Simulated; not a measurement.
# An O vacancy and H started in the widest void in rutile SiO2, 12 atoms, charge +1, part 3 of 3

PAW. Earlier steps stand in the parts before.

## Step 6: Run again with functional RPBE

in.yaml reads:

```yaml
crystal:
  lattice:
    - [4.194347, 0.000000, 0.000000]
    - [0.000000, 4.194347, 0.000000]
    - [0.000000, 0.000000, 5.357095]
  atoms:
    - { symbol: Si, position: [0.995431, 0.001302, 0.996637], spin: 0.2 }
    - { symbol: Si, position: [0.001679, 0.003049, 0.500347], spin: 0.2 }
    - { symbol: Si, position: [0.502528, 0.499212, 0.248882], spin: 0.2 }
    - { symbol: Si, position: [0.502919, 0.507022, 0.754425], spin: 0.2 }
    - { symbol: O, position: [0.313513, 0.309779, 0.998148], spin: 0.2 }
    - { symbol: O, position: [0.702201, 0.696765, 0.003190], spin: 0.2 }
    - { symbol: O, position: [0.691576, 0.702502, 0.503119], spin: 0.2 }
    - { symbol: O, position: [0.196148, 0.809254, 0.249204], spin: 0.2 }
    - { symbol: O, position: [0.193010, 0.807450, 0.754826] }
    - { symbol: O, position: [0.805035, 0.194199, 0.248635], spin: 0.2 }
    - { symbol: O, position: [0.800959, 0.195123, 0.753921] }
    - { symbol: H, position: [0.930395, 0.385335, 0.247393], spin: 0.2 }
kpoints:
  mp_grid: { grid: [2, 2, 2], shift: [0.5, 0.5, 0.5] }
hamiltonian:
  xc: rpbe
total_charge: 1
magnetization:
  spin_polarized: true
scf:
  occupations: { method: fermi_dirac, width: 0.01 }
  max_iter: 80
output:
  forces: true
  eigenvalues: true
  stress: true
  write_density: true
  write_potential: true
  elf: true
  volumetric_format: npy
```

Started as:

```
> dft run in.yaml --threads 8 --pin off --max-ram 13300MiB --runs-dir r --events-out ev --progress --plain
```

What it wrote:

```text
Pseudopotentials: kind: paw
Functional definition: RPBE
  parameter kappa = 0.804
  parameter beta = 0.06672455060314922
  exchange = rpbe_x(kappa = kappa, mu = beta*pi^2/3)
  correlation = pbe_c(beta = beta)
Crystal: 12 atoms, lattice volume = 94.245 Å³
Basis set: ecut = 420 eV, 1805 PW (Γ), exchange–correlation on 60×60×72 points (8 copies of the dense FFT grid, shifted against one another)
Bands: 42, of which v1, the nominal top of the filled ones, is band 29 counted from 1 (28 counted from 0)
Symmetry: 1 space group operations
Space group: P1 (ITA 1), of the structure as read, at distance tolerance 4.6e-5 Å
Magnetic group: BNS 1.1 (UNI 1), of the structure as read, at distance tolerance 4.6e-5 Å
k-points: 4 of 8 (time reversal used)
Non-local potential: Si, projectors of the file, l = 0: 2, l = 1: 2, l = 2: 2
Non-local potential: O, projectors of the file, l = 0: 2, l = 1: 2, l = 2: 1
Non-local potential: H, projectors of the file, l = 0: 2, l = 1: 1
PAW form: soft (Blöchl's): semilocal exchange-correlation on the pseudo side does not see the compensation charge
PAW frozen core: Si, regenerated for the run's functional, and the local potential with it (the file was generated under x = pbe(κ = 0.804, μ = 0.2195149727645171), c = pbe(β = 0.06672455060314922))
PAW frozen core: O, regenerated for the run's functional, and the local potential with it (the file was generated under x = pbe(κ = 0.804, μ = 0.2195149727645171), c = pbe(β = 0.06672455060314922))
PAW one-centre angular grid: Si, 110 points (default); XC on 64 Gauss nodes
PAW one-centre angular grid: O, 110 points (default); XC on 64 Gauss nodes
PAW one-centre angular grid: H, 110 points (default); XC on 64 Gauss nodes
Initial density: superposition of atomic densities (chi_scale 0.1, normalization cell, long waves kept (reshape's long-wave potential 0.13 eV rms))
Starting moments: Σ|m| = 2 μB on 10 of 12 sites
Initial wavefunctions: pseudopotential atomic-orbital guess
Functional: x = rpbe, c = pbe(β = 0.06672455060314922)
SCF iter   1: F=—  HF=-6577.257050 eV  |F-HF|=—  |Δ(HF+E_count)|=         —  Δρ=9.32e-2 (↑7.42e-2 ↓9.32e-2)  dr2=2.13e1  dr2_m=2.61e-1  M=0.000 μB ∫|m|=0.110 μB  β_m=0.30  ethr=3.10e-3  ⟨swp⟩=7.5  Hψ=1666  notcnv=0  defer=16
preconditioner: auto → Resta (q_TF=auto, 2.516 Å⁻¹)  ε∞=3.3  [insulator: Δε(μ)=3.087 eV  Ē_g=19.209 eV  σ=0.010 eV  W_gap=1.00  n_scr=28 (ndim 8)  ℏωp=29.1 eV  f_vac=0.000  D(μ)=0.00/eV (n_scr^D=0)  ε∞_Penn≈3.3]
spin=Collinear: Resta preconditioning applied to the charge; magnetization (m = ρ↑ − ρ↓) channel mixes plain (no charge-response kernel on spin).
SCF iter   2: F=—  HF=-6572.334743 eV  |F-HF|=—  |Δ(HF+E_count)|=    4.92e0  Δρ=4.63e-2 (↑3.53e-2 ↓4.63e-2)  dr2=4.89e0  dr2_m=1.30e-1  M=0.000 μB ∫|m|=0.086 μB  β_m=0.30  ethr=3.10e-3  ⟨swp⟩=3.0  Hψ=725  notcnv=0  defer=54
SCF iter   3: F=—  HF=-6571.323857 eV  |F-HF|=—  |Δ(HF+E_count)|=    1.01e0  Δρ=2.13e-2 (↑2.13e-2 ↓2.00e-2)  dr2=5.28e-1  dr2_m=6.54e-2  M=0.000 μB ∫|m|=0.069 μB  β_m=0.30  ethr=3.10e-3  ⟨swp⟩=2.5  Hψ=658  notcnv=0  defer=54
SCF iter   4: F=—  HF=-6571.411561 eV  |F-HF|=—  |Δ(HF+E_count)|=   8.77e-2  Δρ=6.72e-3 (↑6.43e-3 ↓6.72e-3)  dr2=1.86e-2  dr2_m=3.23e-2  M=0.000 μB ∫|m|=0.055 μB  β_m=0.30  ethr=9.10e-4  ⟨swp⟩=3.0  Hψ=618  notcnv=0  defer=54
SCF iter   5: F=—  HF=-6571.427765 eV  |F-HF|=—  |Δ(HF+E_count)|=   1.62e-2  Δρ=4.62e-3 (↑4.62e-3 ↓4.55e-3)  dr2=5.62e-3  dr2_m=1.63e-2  M=0.000 μB ∫|m|=0.043 μB  β_m=0.30  ethr=3.21e-5  ⟨swp⟩=4.0  Hψ=556  notcnv=0  defer=54
SCF iter   6: F=—  HF=-6571.435928 eV  |F-HF|=—  |Δ(HF+E_count)|=   8.16e-3  Δρ=3.29e-3 (↑3.06e-3 ↓3.29e-3)  dr2=1.28e-3  dr2_m=8.26e-3  M=0.000 μB ∫|m|=0.034 μB  β_m=0.30  ethr=9.69e-6  ⟨swp⟩=3.0  Hψ=539  notcnv=0  defer=54
SCF iter   7: F=—  HF=-6571.439602 eV  |F-HF|=—  |Δ(HF+E_count)|=   3.67e-3  Δρ=2.24e-3 (↑2.19e-3 ↓2.24e-3)  dr2=7.88e-5  dr2_m=4.21e-3  M=0.000 μB ∫|m|=0.027 μB  β_m=0.30  ethr=2.20e-6  ⟨swp⟩=2.5  Hψ=572  notcnv=0  defer=54
Mixer restart at iter 7: flushing history
spin-set hold released at iteration 7 (site moments contracting): the magnetisation degrees of freedom join the quasi-Newton model from the next iteration; the mixer history was flushed
SCF iter   8: F=—  HF=-6571.440929 eV  |F-HF|=—  |Δ(HF+E_count)|=   1.33e-3  Δρ=1.61e-3 (↑1.57e-3 ↓1.61e-3)  dr2=4.13e-5  dr2_m=2.16e-3  M=0.000 μB ∫|m|=0.021 μB  β_m=0.65  ethr=1.36e-7  ⟨swp⟩=2.0  Hψ=557  notcnv=0  defer=54
SCF iter   9: F=—  HF=-6571.442381 eV  |F-HF|=—  |Δ(HF+E_count)|=   1.45e-3  Δρ=1.19e-4 (↑1.18e-4 ↓1.19e-4)  dr2=2.14e-6  dr2_m=1.16e-5  M=0.000 μB ∫|m|=0.004 μB  β_m=0.82  ethr=7.12e-8  ⟨swp⟩=3.0  Hψ=736  notcnv=0  defer=54
SCF iter  10: F=—  HF=-6571.442346 eV  |F-HF|=—  |Δ(HF+E_count)|=   3.51e-5  Δρ=4.59e-5 (↑4.59e-5 ↓4.36e-5)  dr2=2.35e-6  dr2_m=9.89e-7  M=0.000 μB ∫|m|=0.001 μB  β_m=0.85  ethr=3.68e-9  ⟨swp⟩=3.6  Hψ=685  notcnv=0  defer=54
SCF iter  11: F=—  HF=-6571.442347 eV  |F-HF|=—  |Δ(HF+E_count)|=   7.56e-7  Δρ=1.78e-5 (↑1.69e-5 ↓1.78e-5)  dr2=6.17e-7  dr2_m=5.29e-8  M=0.000 μB ∫|m|=0.000 μB  β_m=0.73  ethr=3.68e-9  ⟨swp⟩=2.0  Hψ=514  notcnv=0  defer=54
SCF iter  12: F=—  HF=-6571.442347 eV  |F-HF|=—  |Δ(HF+E_count)|=   7.21e-8  Δρ=4.16e-6 (↑3.96e-6 ↓4.16e-6)  dr2=2.52e-8  dr2_m=6.32e-9  M=0.000 μB ∫|m|=0.000 μB  β_m=0.87  ethr=1.72e-10  ⟨swp⟩=18.6  Hψ=3032  notcnv=0
SCF iter  13: F=—  HF=-6571.442347 eV  |F-HF|=—  |Δ(HF+E_count)|=   1.98e-8  Δρ=1.66e-6 (↑1.61e-6 ↓1.66e-6)  dr2=4.72e-9  dr2_m=8.00e-10  M=0.000 μB ∫|m|=0.000 μB  β_m=0.77  ethr=4.34e-11  ⟨swp⟩=8.2  Hψ=1809  notcnv=0
SCF iter  14: F=—  HF=-6571.442347 eV  |F-HF|=—  |Δ(HF+E_count)|=   2.50e-9  Δρ=5.11e-7 (↑5.04e-7 ↓5.11e-7)  dr2=6.32e-11  dr2_m=2.02e-10  M=0.000 μB ∫|m|=0.000 μB  β_m=0.89  ethr=8.13e-12  ⟨swp⟩=8.0  Hψ=1664  notcnv=0
SCF iter  15: F=-6571.442347 eV  HF=-6571.442347 eV  |F-HF|=1.73e-11  |Δ(HF+E_count)|=   1.01e-9  Δρ=1.88e-7 (↑1.60e-7 ↓1.88e-7)  dr2=3.06e-11  dr2_m=1.73e-11  M=0.000 μB ∫|m|=0.000 μB  ethr=1.00e-12  ⟨swp⟩=7.6  Hψ=1494  notcnv=0
SCF 1 converged in 15 iterations: F = -6571.442347 eV  dr2 = 3.06e-11
WARN: the starting moments were not kept: the SCF closed with an absolute magnetisation of 1.0e-5 μB, where they sum to 2 μB in size (10 sites). That is at most 0.1 of that sum. Measured as dr2_m measures the in/out step, that magnetisation stands 1.9e-11 eV from none, at or under the dr2_threshold of 1.0e-7 eV: it is no larger than a step whose dr2_m would equal this threshold. The system may hol [...]
SCF converged after 15 iterations
Magnetization: 0.0000 μB (29.0000 up, 29.0000 down)
Absolute magnetization: 0.0000 μB (∫|ρ↑−ρ↓|, with the PAW one-centre terms)
Spin contamination: 0.0000 ħ² per cell (⟨S²⟩ above its minimum at these occupations)
Per-site moments (μB) at R_I (Å): [(-1.1454888115019553e-8, 0.7164790930676724), (-3.199605403871637e-7, 0.7305007761560982), (8.335289897737236e-7, 0.7220554398598935), (-4.505170287298494e-7, 0.7168812645068456), (9.722934683019816e-8, 0.7168812645068456), (-3.637310610462665e-8, 0.7272187837419246), (1.231397912610056e-7, 0.7275501048047099), (2.0573194165353833e-7, 0.7305007761560982), (-9.700 [...]
Free energy (F): -6571.442347 eV
Harris-Foulkes:  -6571.442347 eV  (|F-HF|=1.73e-11)
Internal energy: -6571.442347 eV  (E = F + TS)
E sigma→0 (E₀):  -6571.442347 eV
Fermi energy:    12.985491 eV
--- Per-component energies (eV) ---
  E_band       = 69.767312
  E_kinetic    = 1446.208198
  E_local      = -2463.574501  (includes V_loc(G=0)·N_el)
  E_nonlocal   = 416.099859
  E_hartree    = 897.412694
  E_xc         = -749.990656
  E_vxc        = -862.124512  (∫ρ·V_xc dr)
  E_paw        = -3184.176097  (= ΣΔE_a)
  E_vpaw       = -261.683348  (= ΣTr[D̂ρ^β])
  E_aug_tail   = 0.016317  (compensation charges beyond the density's cutoff)
  E_ewald      = -2933.195918
  E_core_change = -0.242242  (= ΣΔE_core)
  E_smearing   = -0.000000  (= −TS)
  E_closure    = 0.000000  (closes the sum)
  E_deformation_potential = 18.365637  (in the stress; not in F)
  Σ components = -6571.442347   (vs F -6571.442347, Δ=0.00e0)
--- Forces (eV/Å), atoms counted from 1 ---
  atom   1  Si     2.25188283    -1.96394516    -2.40370177
  atom   2  Si     2.19334762    -1.65694925     3.10961943
  atom   3  Si    -4.53916699     1.88036166     1.89018257
  atom   4  Si    -0.72962908    -0.08035980    -1.63209772
  atom   5  O     -1.08407206    -0.68043813     0.55250976
  atom   6  O     -0.11658690    -0.19257892     0.82769529
  atom   7  O      0.58341724    -0.15404112    -1.07945237
  atom   8  O     -0.73529692     0.39840866     0.22473847
  atom   9  O      0.35775145     0.03148447    -0.90709188
  atom  10  O     -0.93678626     0.13179373     0.02366541
  atom  11  O      0.07925184     0.44956603    -0.79120934
  atom  12  H      2.67588589     1.83669684     0.18514199
  max |Σ_I F_I| component: 1.32e-6 eV/Å
--- Stress (GPa, compression-positive) ---
       27.159885      -9.686260       1.145443
       -9.686260      22.674915       1.217987
        1.145443       1.217986      21.529367
  P = ⅓ Tr σ = 23.7881 GPa (237.881 kbar)
--- Band table (eV; the first three rows and the last of 8) ---
  k-point 0 ↑: bands = ["-14.2216", "-10.9729", "-10.1325", "-9.5675", "-8.9608", "-8.5246", "-8.4027", "-1.2830", "-0.2073", "0.5266", "0.8926", "2.1329", "2.6018", "3.1429", "3.7209", "4.1335", "4.4479", "4.7943", "5.1526", "5.4005", "5.9313", "6.2907", "6.7397", "7.1486", "7.6137", "8.0013", "8.3254", "8.9806", "11.0770", "14.5726", "15.2656", "17.4470", "18.2654", "18.7614", "19.1668", "19.5738", "20.2444", "20.9851", "21.3193", "21.9979", "22.2452", "22.5666"]
  k-point 1 ↑: bands = ["-14.2201", "-11.0263", "-9.9150", "-9.7327", "-8.9984", "-8.4867", "-8.4018", "-1.2788", "-0.0743", "0.1960", "1.0462", "2.2404", "2.5062", "3.3856", "3.5018", "3.9900", "4.6213", "4.7761", "5.1589", "5.4934", "5.9306", "6.3125", "6.6460", "7.1129", "7.5293", "7.9931", "8.4672", "8.8951", "11.1051", "14.6765", "15.1719", "17.4790", "18.2134", "18.8173", "19.2923", "19.3821", "20.3247", "20.7546", "21.5017", "22.0127", "22.2467", "22.5616"]
  k-point 2 ↑: bands = ["-14.2068", "-11.1185", "-9.9254", "-9.5635", "-9.0217", "-8.7198", "-8.2266", "-1.1098", "-0.2023", "0.5717", "1.2324", "1.7753", "2.1604", "2.9010", "3.5026", "3.9938", "4.5475", "5.0043", "5.0913", "5.8686", "6.1150", "6.3907", "6.6813", "7.2431", "7.5140", "8.0119", "8.3791", "8.7050", "11.3912", "15.2930", "15.8687", "16.9276", "17.5376", "18.4616", "18.9211", "19.2980", "19.7618", "20.5565", "21.1253", "21.8016", "22.1521", "22.5147"]
  k-point 3 ↓: bands = ["-14.2071", "-11.0763", "-10.1386", "-9.3356", "-8.9633", "-8.8368", "-8.2208", "-1.1221", "-0.1648", "0.5957", "0.9949", "1.8613", "2.3705", "2.7047", "3.6530", "4.1728", "4.4655", "4.8442", "5.0466", "5.9182", "6.0660", "6.2749", "6.8239", "7.2527", "7.5258", "8.1078", "8.2709", "8.7176", "11.3917", "15.2548", "15.9077", "16.9369", "17.4163", "18.5103", "18.9765", "19.3870", "19.9060", "20.3373", "21.1263", "21.8498", "22.0940", "22.3416"]
```

Wall time 1.9 s (8 threads of Intel Xeon Platinum 8259CL at 2.50GHz, shared host); peak memory 0.5 GiB.

The moments did not stay on the atoms that were seeded.

Compared with the base run, forces by 0.130 eV/Å rms; frontier spacing 3.18 eV (base 3.09). Total energies of different functionals, charges or dispersion terms don't compare.

## Step 7: What came out

What follows sums up all 3 parts.

| settings | status | cycles | time | energy from base (meV/atom) | forces from base (eV/Å rms) | filled to empty level on the mesh (eV) |
| --- | --- | --- | --- | --- | --- | --- |
| base | converged | 14 | 1.5 s (8 CPU threads) | 0 | 0 | 3.09 |
| 0 extra bands, smearing width 0.1 eV | refused | - | 0.1 s (8 CPU threads) | - | - | - |
| k points 2×2×1, charge changed by 1 | converged | 15 | 1.4 s (8 CPU threads) | - | 1.152 | 0.16 |
| density threshold 1e-05 eV, cutoff 350 eV | converged, settings too loose | 14 | 1.3 s (8 CPU threads) | +55.5 | 0.009 | 3.08 |
| functional RPBE | converged | 15 | 1.9 s (8 CPU threads) | - | 0.130 | 3.18 |

**Reading.** Among these variants the forces move most with k points 2×2×1, charge changed by 1 (1.152 eV/Å rms) and least with density threshold 1e-05 eV, cutoff 350 eV (0.009). 1 of 4 variants gave no result: 0 extra bands, smearing width 0.1 eV (refused).
